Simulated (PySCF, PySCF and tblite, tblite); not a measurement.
# C6H10F2: a path driven as ring inversion, and NMR exchange

Aim: the barrier and rate of ring inversion in C6H10F2 (`FC1(F)CCCCC1`), and what it does to NMR lines.

Programs: PySCF 2.14.0 with density-fitted response routines of our own, and tblite 0.8.0. All values are computed, except where a source is named. Atoms count from 0 throughout.

### Step 1. The molecule as given

18 atoms, charge 0, multiplicity 1; geometry from: force field or distance geometry start.

Bonds of the start (Å): C1–C3 1.52, C1–C7 1.52, C1–F2 1.35, C3–C4 1.52, C3–H8 1.09, C3–H9 1.11, C4–C5 1.53, C4–H10 1.10, C4–H11 1.10, C5–C6 1.53, C5–H12 1.09, C5–H13 1.09, C6–C7 1.53, C6–H14 1.10, C6–H15 1.08, C7–H16 1.10, C7–H17 1.09, F0–C1 1.37.

### Step 2. GFN2-xTB relaxation, start minimum

The job: settings as JSON, then the geometry in Å.

```
{"job": {"xc": "GFN2-xTB", "basis": "xTB", "kind": "relax"}, "charge": 0, "multiplicity": 1}
F      2.533600    -0.486300     0.850500
C      1.394900    -0.342400     0.096800
F      1.740200    -0.711700    -1.157200
C      0.960800     1.115700     0.104300
C     -0.362300     1.294700    -0.617200
C     -1.448100     0.362400    -0.087900
C     -0.993000    -1.093300    -0.111600
C      0.334300    -1.283700     0.634700
H      1.738200     1.723300    -0.358200
H      0.862000     1.457700     1.152000
H     -0.693900     2.335500    -0.533100
H     -0.217600     1.099400    -1.692600
H     -2.362000     0.477600    -0.669400
H     -1.688500     0.650400     0.940700
H     -1.768700    -1.719200     0.348600
H     -0.885100    -1.425400    -1.135800
H      0.663200    -2.322500     0.519100
H      0.183200    -1.125900     1.704700
```

Launch:

```sh
$ OMP_NUM_THREADS=1 python ens_run.py task.json out
```

The driver reads the study from task.json and runs its stages one after another.

Output:

```text
step      E/eV     max force
  0    -746.83611    0.789
  1    -746.86184    0.284
  2    -746.86674    0.159
  3    -746.87030    0.124
  4    -746.87191    0.111
  5    -746.87317    0.066
  6    -746.87416    0.113
  7    -746.87530    0.119
  8    -746.87625    0.071
  9    -746.87699    0.068
 10    -746.87762    0.067
 11    -746.87844    0.101
 12    -746.87955    0.112
 13    -746.88073    0.082
 14    -746.88155    0.064
 15    -746.88200    0.044
 16    -746.88227    0.044
 17    -746.88250    0.037
 18    -746.88269    0.033
 19    -746.88282    0.030
 20    -746.88292    0.030
 21    -746.88300    0.023
 22    -746.88307    0.019
 23    -746.88312    0.019
 24    -746.88318    0.021
 25    -746.88322    0.019
 26    -746.88326    0.012
 27    -746.88329    0.010
 28    -746.88331    0.009
 29    -746.88332    0.009
 30    -746.88333    0.008
 31    -746.88334    0.006
 32    -746.88335    0.008
 33    -746.88335    0.006
 34    -746.88336    0.005
 35    -746.88336    0.006
 36    -746.88337    0.009
 37    -746.88339    0.013
 38    -746.88341    0.013
 39    -746.88342    0.011
 40    -746.88343    0.008
 41    -746.88344    0.006
 42    -746.88345    0.006
 43    -746.88345    0.005
 44    -746.88345    0.003
 45    -746.88345    0.002
```

The energy fell by 0.047 eV, and the atoms moved 0.05 Å (root mean square).

### Step 3. Relaxed scan, ring torsion 3 driven

The job: settings as JSON, then the geometry in Å.

```
{"job": {"xc": "GFN2-xTB", "basis": "xTB", "coordinate": [["t", [4, 5, 6, 7], 1.0]], "kind": "drive"}, "charge": 0, "multiplicity": 1}
F      2.524626    -0.482814     0.849005
C      1.378945    -0.340516     0.108395
F      1.748276    -0.712081    -1.155886
C      0.945910     1.118610     0.113333
C     -0.371455     1.281581    -0.640921
C     -1.444690     0.370985    -0.051250
C     -0.996957    -1.085854    -0.127388
C      0.310188    -1.287520     0.635118
H      1.734290     1.717412    -0.346327
H      0.836944     1.429523     1.153770
H     -0.688957     2.323996    -0.591178
H     -0.215190     1.024599    -1.690571
H     -2.378338     0.498288    -0.601059
H     -1.626888     0.645212     0.990442
H     -1.762889    -1.740719     0.290164
H     -0.846412    -1.364025    -1.172414
H      0.669243    -2.312659     0.527630
H      0.174595    -1.077700     1.697481
```

Output:

```text
point  coordinate     E/eV
  0     46.900     -746.83570
  1     34.200     -746.72332
  2     21.000     -746.58658
  3      7.500     -746.47049
  4     -6.700     -746.67955
  5    -19.900     -746.70615
  6    -32.800     -746.71662
  7    -45.600     -746.69541
  8    -59.200     -746.67225
```

The highest point is number 3, 8.4 kcal/mol above the first.

### Step 4. Relaxed scan, ring torsion 0 driven

The job: settings as JSON, then the geometry in Å.

```
{"job": {"xc": "GFN2-xTB", "basis": "xTB", "coordinate": [["t", [7, 1, 3, 4], 1.0]], "kind": "drive"}, "charge": 0, "multiplicity": 1}
F      2.534128    -0.635278     0.618608
C      1.341695    -0.373895    -0.006533
F      1.636650    -0.493632    -1.338264
C      0.910241     1.051406     0.299677
C     -0.376646     1.410249    -0.454682
C     -1.282491     0.188253    -0.655648
C     -1.097097    -0.811542     0.481256
C      0.304622    -1.420167     0.401424
H      1.720426     1.728663     0.025970
H      0.765608     1.115110     1.378802
H     -0.903971     2.179386     0.111331
H     -0.123456     1.831112    -1.427983
H     -1.031572    -0.305211    -1.596395
H     -2.323349     0.507647    -0.714957
H     -1.238622    -0.306527     1.438418
H     -1.838968    -1.607716     0.413297
H      0.329505    -2.221592    -0.339305
H      0.603859    -1.839263     1.363021
```

Output:

```text
point  coordinate     E/eV
  0    -46.900     -746.65410
  1    -32.500     -746.59504
  2    -17.800     -746.55438
  3     -2.900     -746.56763
  4     11.900     -746.64094
  5     26.300     -746.74672
  6     40.400     -746.84076
  7     54.100     -746.88273
```

The highest point is number 2, 2.3 kcal/mol above the first.

### Step 5. Nudged elastic band, leg 1

The job: settings as JSON, then the geometry in Å.

```
{"job": {"xc": "GFN2-xTB", "basis": "xTB", "kind": "neb"}, "charge": 0, "multiplicity": 1}
F      2.524626    -0.482814     0.849005
C      1.378945    -0.340516     0.108395
F      1.748276    -0.712081    -1.155886
C      0.945910     1.118610     0.113333
C     -0.371455     1.281581    -0.640921
C     -1.444690     0.370985    -0.051250
C     -0.996957    -1.085854    -0.127388
C      0.310188    -1.287520     0.635118
H      1.734290     1.717412    -0.346327
H      0.836944     1.429523     1.153770
H     -0.688957     2.323996    -0.591178
H     -0.215190     1.024599    -1.690571
H     -2.378338     0.498288    -0.601059
H     -1.626888     0.645212     0.990442
H     -1.762889    -1.740719     0.290164
H     -0.846412    -1.364025    -1.172414
H      0.669243    -2.312659     0.527630
H      0.174595    -1.077700     1.697481
```

Output:

```text
image   E - E0 / eV
  0       0.0000
  1       0.1784
  2       0.3996
  3       0.3515
  4       0.2281
  5       0.1762
  6       0.1654
```

The highest point is number 2, 9.2 kcal/mol above the first.

### Step 6. Saddle search, leg 1

The job: settings as JSON, then the geometry in Å.

```
{"job": {"xc": "GFN2-xTB", "basis": "xTB", "kind": "saddle"}, "charge": 0, "multiplicity": 1}
F      2.471898    -0.451266     1.003316
C      1.426332    -0.273504     0.132707
F      2.010643    -0.408389    -1.101495
C      0.871540     1.130871     0.261643
C     -0.285919     1.252698    -0.720096
C     -1.462079     0.404283    -0.247724
C     -1.091214    -1.013568     0.239106
C      0.403699    -1.387717     0.343673
H      1.667058     1.842640     0.036304
H      0.537957     1.284748     1.288463
H     -0.601884     2.293512    -0.800456
H      0.052565     0.928330    -1.705667
H     -2.185158     0.326171    -1.060668
H     -1.954913     0.935841     0.568467
H     -1.538403    -1.152319     1.224204
H     -1.563773    -1.743258    -0.418260
H      0.641747    -2.170376    -0.378992
H      0.599903    -1.798698     1.335473
```

Output:

```text
step      E/eV     max force
  0    -746.48382   0.0261
  1    -746.49174   0.0780
  2    -746.48567   0.0254
  3    -746.49073   0.0331
  4    -746.49546   0.0390
  5    -746.49968   0.0385
  6    -746.50485   0.0375
  7    -746.50978   0.1022
  8    -746.50725   0.0163
  9    -746.51016   0.0362
 10    -746.51283   0.0399
 11    -746.51537   0.0224
 12    -746.51848   0.0675
 13    -746.51673   0.0122
 14    -746.51855   0.0241
 15    -746.52038   0.0263
 16    -746.52224   0.0161
 17    -746.52481   0.0416
 18    -746.52330   0.0102
 19    -746.52478   0.0163
 20    -746.52630   0.0175
 21    -746.52787   0.0120
 22    -746.53008   0.0253
 23    -746.53238   0.0276
 24    -746.53474   0.0241
 25    -746.53802   0.0364
 26    -746.54146   0.0227
 27    -746.54560   0.0671
 28    -746.54334   0.0118
 29    -746.54581   0.0230
 30    -746.54818   0.0262
 31    -746.55043   0.0155
 32    -746.55301   0.0426
 33    -746.55158   0.0087
 34    -746.55305   0.0154
 35    -746.55438   0.0178
 36    -746.55556   0.0103
 37    -746.55685   0.0281
 38    -746.55614   0.0058
 39    -746.55686   0.0103
 40    -746.55748   0.0116
 41    -746.55802   0.0066
 42    -746.55858   0.0181
 43    -746.55899   0.0208
 44    -746.55926   0.0208
 45    -746.55943   0.0186
 46    -746.55953   0.0073
 47    -746.55955   0.0057
 48    -746.55957   0.0036
lowest wavenumbers (cm-1): -102.5 28.8 296.3 336.8 352.1 406.2
```

Point group C1; 1 imaginary mode, 102i cm⁻¹, carried by F0, C7, F2, H17. It was not shown to link both ends.

### Step 7. Saddle search, leg 1

The job: settings as JSON, then the geometry in Å.

```
{"job": {"xc": "GFN2-xTB", "basis": "xTB", "kind": "saddle"}, "charge": 0, "multiplicity": 1}
F      2.609541    -0.520612     0.628567
C      1.400055    -0.309790     0.015440
F      1.672317    -0.489393    -1.311773
C      0.915342     1.106155     0.269951
C     -0.302662     1.333698    -0.612550
C     -1.447405     0.356268    -0.320615
C     -1.066210    -1.057030     0.178449
C      0.408487    -1.343189     0.518203
H      1.707952     1.815481     0.025524
H      0.669012     1.202118     1.327717
H     -0.665001     2.354662    -0.491023
H      0.016578     1.220403    -1.651074
H     -2.057261     0.260686    -1.217440
H     -2.081338     0.814245     0.443773
H     -1.667828    -1.294191     1.054627
H     -1.355977    -1.767935    -0.598388
H      0.701578    -2.322877     0.137963
H      0.542820    -1.358698     1.602648
```

Output:

```text
step      E/eV     max force
  0    -746.47049   0.5529
  1    -746.46023   0.1588
  2    -746.44587   0.1858
  3    -746.44021   0.2047
  4    -746.44425   0.2241
  5    -746.45827   0.1911
  6    -746.47003   0.0863
  7    -746.47944   0.1447
  8    -746.48945   0.1076
  9    -746.49719   0.1341
 10    -746.50304   0.2529
 11    -746.50135   0.0184
 12    -746.50488   0.0354
 13    -746.50809   0.0400
 14    -746.51095   0.0403
 15    -746.51356   0.0374
 16    -746.51696   0.0413
 17    -746.52001   0.0780
 18    -746.51835   0.0112
 19    -746.52016   0.0241
 20    -746.52200   0.0266
 21    -746.52390   0.0151
 22    -746.52653   0.0408
 23    -746.52497   0.0102
 24    -746.52649   0.0163
 25    -746.52805   0.0175
 26    -746.52966   0.0120
 27    -746.53193   0.0253
 28    -746.53428   0.0267
 29    -746.53667   0.0230
 30    -746.53996   0.0342
 31    -746.54335   0.0219
 32    -746.54735   0.0644
 33    -746.54519   0.0118
 34    -746.54757   0.0233
 35    -746.54982   0.0265
 36    -746.55191   0.0155
 37    -746.55424   0.0428
 38    -746.55297   0.0081
 39    -746.55430   0.0157
 40    -746.55547   0.0182
 41    -746.55649   0.0099
 42    -746.55758   0.0285
 43    -746.55699   0.0051
 44    -746.55759   0.0103
 45    -746.55810   0.0114
 46    -746.55852   0.0066
 47    -746.55894   0.0181
 48    -746.55923   0.0208
 49    -746.55941   0.0200
 50    -746.55950   0.0086
 51    -746.55955   0.0079
 52    -746.55957   0.0030
lowest wavenumbers (cm-1): -102.8 29.1 296.2 336.9 352.0 406.2
```

Point group C1; 1 imaginary mode, 103i cm⁻¹, carried by F0, C7, F2, H17. It was not shown to link both ends.

### Step 8. Nudged elastic band, leg 2

The job: settings as JSON, then the geometry in Å.

```
{"job": {"xc": "GFN2-xTB", "basis": "xTB", "kind": "neb"}, "charge": 0, "multiplicity": 1}
F      2.004583    -0.509079     1.494031
C      1.410289    -0.289785     0.278654
F      2.439720    -0.403659    -0.618913
C      0.836447     1.123662     0.237678
C     -0.317496     1.188247    -0.756864
C     -1.486153     0.304766    -0.299545
C     -0.999120    -0.914240     0.494997
C      0.369675    -1.371527     0.003213
H      1.633767     1.814772    -0.039766
H      0.493362     1.382200     1.240287
H     -0.650722     2.220555    -0.865459
H      0.046051     0.857546    -1.731537
H     -2.045795    -0.024344    -1.176258
H     -2.168282     0.884786     0.323580
H     -0.922464    -0.667845     1.555629
H     -1.715002    -1.730890     0.400119
H      0.347621    -1.557914    -1.071304
H      0.681330    -2.289568     0.503502
```

Output:

```text
image   E - E0 / eV
  0       0.0000
  1       0.0107
  2       0.0301
  3       0.0480
  4       0.0472
  5       0.0399
  6       0.0317
```

The highest point is number 3, 1.1 kcal/mol above the first.

### Step 9. Saddle search, leg 2

The job: settings as JSON, then the geometry in Å.

```
{"job": {"xc": "GFN2-xTB", "basis": "xTB", "kind": "saddle"}, "charge": 0, "multiplicity": 1}
F      2.287527    -0.550536     1.198059
C      1.411804    -0.334765     0.162894
F      2.194935    -0.446794    -0.955133
C      0.866550     1.083549     0.273959
C     -0.346520     1.314562    -0.626612
C     -1.428688     0.226755    -0.477574
C     -1.025948    -0.845805     0.531874
C      0.334450    -1.420471     0.155590
H      1.667254     1.775978     0.006211
H      0.612485     1.252668     1.320765
H     -0.764027     2.291813    -0.382039
H     -0.007254     1.356583    -1.662104
H     -1.593093    -0.251474    -1.445244
H     -2.375130     0.672454    -0.172359
H     -0.985773    -0.425356     1.537735
H     -1.769898    -1.643795     0.537748
H      0.288209    -1.844507    -0.849425
H      0.633118    -2.210857     0.845655
```

Output:

```text
step      E/eV     max force
  0    -746.67005   0.0365
  1    -746.67293   0.0930
  2    -746.67158   0.0295
  3    -746.67306   0.0444
  4    -746.67348   0.0692
  5    -746.67275   0.0604
  6    -746.67176   0.0287
  7    -746.67145   0.0521
  8    -746.67169   0.0083
  9    -746.67167   0.0086
 10    -746.67168   0.0022
lowest wavenumbers (cm-1): -62.9 132.7 248.2 328.5 348.7 408.6
```

Point group C1; 1 imaginary mode, 63i cm⁻¹, carried by C5, F2, C7, H12. Steps downhill from it reached both ends.

### Step 10. Nudged elastic band, leg 3

The job: settings as JSON, then the geometry in Å.

```
{"job": {"xc": "GFN2-xTB", "basis": "xTB", "kind": "neb"}, "charge": 0, "multiplicity": 1}
F      2.534128    -0.635278     0.618608
C      1.341695    -0.373895    -0.006533
F      1.636650    -0.493632    -1.338264
C      0.910241     1.051406     0.299677
C     -0.376646     1.410249    -0.454682
C     -1.282491     0.188253    -0.655648
C     -1.097097    -0.811542     0.481256
C      0.304622    -1.420167     0.401424
H      1.720426     1.728663     0.025970
H      0.765608     1.115110     1.378802
H     -0.903971     2.179386     0.111331
H     -0.123456     1.831112    -1.427983
H     -1.031572    -0.305211    -1.596395
H     -2.323349     0.507647    -0.714957
H     -1.238622    -0.306527     1.438418
H     -1.838968    -1.607716     0.413297
H      0.329505    -2.221592    -0.339305
H      0.603859    -1.839263     1.363021
```

Output:

```text
image   E - E0 / eV
  0       0.0000
  1       0.0511
  2       0.1274
  3       0.1129
  4      -0.0107
  5      -0.1446
  6      -0.1971
```

The highest point is number 2, 2.9 kcal/mol above the first.

### Step 11. Saddle search, leg 3

The job: settings as JSON, then the geometry in Å.

```
{"job": {"xc": "GFN2-xTB", "basis": "xTB", "kind": "saddle"}, "charge": 0, "multiplicity": 1}
F      2.259449    -0.526056     1.203893
C      1.376778    -0.395680     0.158038
F      2.138240    -0.719164    -0.938536
C      0.984971     1.084949     0.072648
C     -0.453811     1.422395    -0.362618
C     -1.319002     0.196331    -0.636500
C     -1.113065    -0.837005     0.463202
C      0.272916    -1.446524     0.303284
H      1.706381     1.546888    -0.604451
H      1.166194     1.503731     1.063766
H     -0.919851     2.006930     0.432329
H     -0.435993     2.047878    -1.256051
H     -1.046337    -0.242429    -1.597760
H     -2.365744     0.501354    -0.690938
H     -1.206877    -0.366039     1.442933
H     -1.860657    -1.628727     0.398254
H      0.297718    -2.058070    -0.601045
H      0.518690    -2.090761     1.149553
```

Output:

```text
step      E/eV     max force
  0    -746.55899   0.0466
  1    -746.55620   0.0893
  2    -746.55802   0.0287
  3    -746.55661   0.0430
  4    -746.55614   0.0654
  5    -746.55699   0.0601
  6    -746.55836   0.0324
  7    -746.55888   0.0556
  8    -746.55925   0.0138
  9    -746.55941   0.0263
 10    -746.55951   0.0230
 11    -746.55956   0.0028
lowest wavenumbers (cm-1): -103.6 28.7 296.0 336.9 351.9 406.2
```

Point group C1; 1 imaginary mode, 104i cm⁻¹, carried by F2, C3, F0, H8. Steps downhill from it reached both ends.

### Step 12. Shieldings, start: BP86/pcSseg-1

The job: settings as JSON, then the geometry in Å.

```
{"job": {"kind": "nmr", "xc": "BP86", "basis": "pcSseg-1", "pop": false}, "charge": 0, "multiplicity": 1}
F      2.524626    -0.482814     0.849005
C      1.378945    -0.340516     0.108395
F      1.748276    -0.712081    -1.155886
C      0.945910     1.118610     0.113333
C     -0.371455     1.281581    -0.640921
C     -1.444690     0.370985    -0.051250
C     -0.996957    -1.085854    -0.127388
C      0.310188    -1.287520     0.635118
H      1.734290     1.717412    -0.346327
H      0.836944     1.429523     1.153770
H     -0.688957     2.323996    -0.591178
H     -0.215190     1.024599    -1.690571
H     -2.378338     0.498288    -0.601059
H     -1.626888     0.645212     0.990442
H     -1.762889    -1.740719     0.290164
H     -0.846412    -1.364025    -1.172414
H      0.669243    -2.312659     0.527630
H      0.174595    -1.077700     1.697481
```

Output:

```text
coarse grid: 14888 points
cycle   1  E = -434.0927324286  dE =  7.671e-01  |g| = 8.420e-01  |ddm| = 3.710e+00
cycle   2  E = -433.8596751147  dE =  2.331e-01  |g| = 1.430e+00  |ddm| = 1.581e+00
cycle   3  E = -434.2312992647  dE = -3.716e-01  |g| = 1.219e-01  |ddm| = 9.934e-01
cycle   4  E = -434.2337105786  dE = -2.411e-03  |g| = 6.140e-02  |ddm| = 1.270e-01
cycle   5  E = -434.2344584854  dE = -7.479e-04  |g| = 1.021e-02  |ddm| = 5.490e-02
cycle   6  E = -434.2344791369  dE = -2.065e-05  |g| = 3.597e-03  |ddm| = 1.290e-02
cycle   7  E = -434.2344816785  dE = -2.542e-06  |g| = 7.139e-04  |ddm| = 3.646e-03
final grid: 144176 points
cycle   8  E = -434.3211580657  dE = -9.885e-05  |g| = 6.106e-03  |ddm| = 4.139e-02
cycle   9  E = -434.3211408442  dE =  1.722e-05  |g| = 1.045e-02  |ddm| = 1.315e-02
cycle  10  E = -434.3211669548  dE = -2.611e-05  |g| = 1.270e-03  |ddm| = 8.554e-03
cycle  11  E = -434.3211672738  dE = -3.190e-07  |g| = 4.790e-04  |ddm| = 1.330e-03
cycle  12  E = -434.3211672725  dE =  1.256e-09  |g| = 7.162e-05  |ddm| = 3.460e-04
cycle  13  E = -434.3211673087  dE = -3.614e-08  |g| = 2.944e-05  |ddm| = 8.631e-05
cycle  14  E = -434.3211672736  dE =  3.503e-08  |g| = 8.169e-06  |ddm| = 2.909e-05
cycle  15  E = -434.3211672737  dE = -9.209e-12  |g| = 3.054e-06  |ddm| = 7.587e-06
converged SCF energy = -434.3211672737

GIAO shielding tensors (ppm)
atom      isotropic    diamagn.    paramagn.     s11        s22        s33       span
  0 F      264.328     472.576    -208.248    159.162    313.475    320.348    161.186
  1 C       48.460     243.221    -194.761     30.997     39.282     75.103     44.106
  2 F      284.890     476.158    -191.268    217.042    282.048    355.579    138.537
  3 C      141.422     250.621    -109.199    132.364    137.963    153.940     21.575
  4 C      153.227     248.383     -95.156    147.169    148.562    163.949     16.780
  5 C      151.632     248.241     -96.609    147.514    150.545    156.837      9.323
  6 C      153.235     248.384     -95.149    147.169    148.580    163.957     16.789
  7 C      141.430     250.622    -109.192    132.375    137.965    153.950     21.575
  8 H       29.455      29.425       0.030     25.681     28.132     34.552      8.872
  9 H       30.071      31.180      -1.109     26.883     28.657     34.673      7.790
 10 H       29.864      29.509       0.355     24.781     27.944     36.868     12.086
 11 H       30.045      31.062      -1.017     26.582     28.497     35.056      8.474
 12 H       29.916      29.603       0.313     25.446     27.740     36.562     11.116
 13 H       30.612      31.122      -0.510     27.053     28.600     36.183      9.129
 14 H       29.866      29.512       0.353     24.782     27.946     36.869     12.088
 15 H       30.047      31.065      -1.019     26.584     28.498     35.057      8.473
 16 H       29.455      29.426       0.029     25.679     28.132     34.554      8.874
 17 H       30.071      31.181      -1.110     26.884     28.658     34.673      7.789
```

It took 63 s on 1 thread of Arm Neoverse N1, shared host; peak memory 0.65 GiB.

In short: HOMO -7.24 eV, LUMO 0.46 eV; dipole 2.41 D.

(Continued in part 2 of 3.)
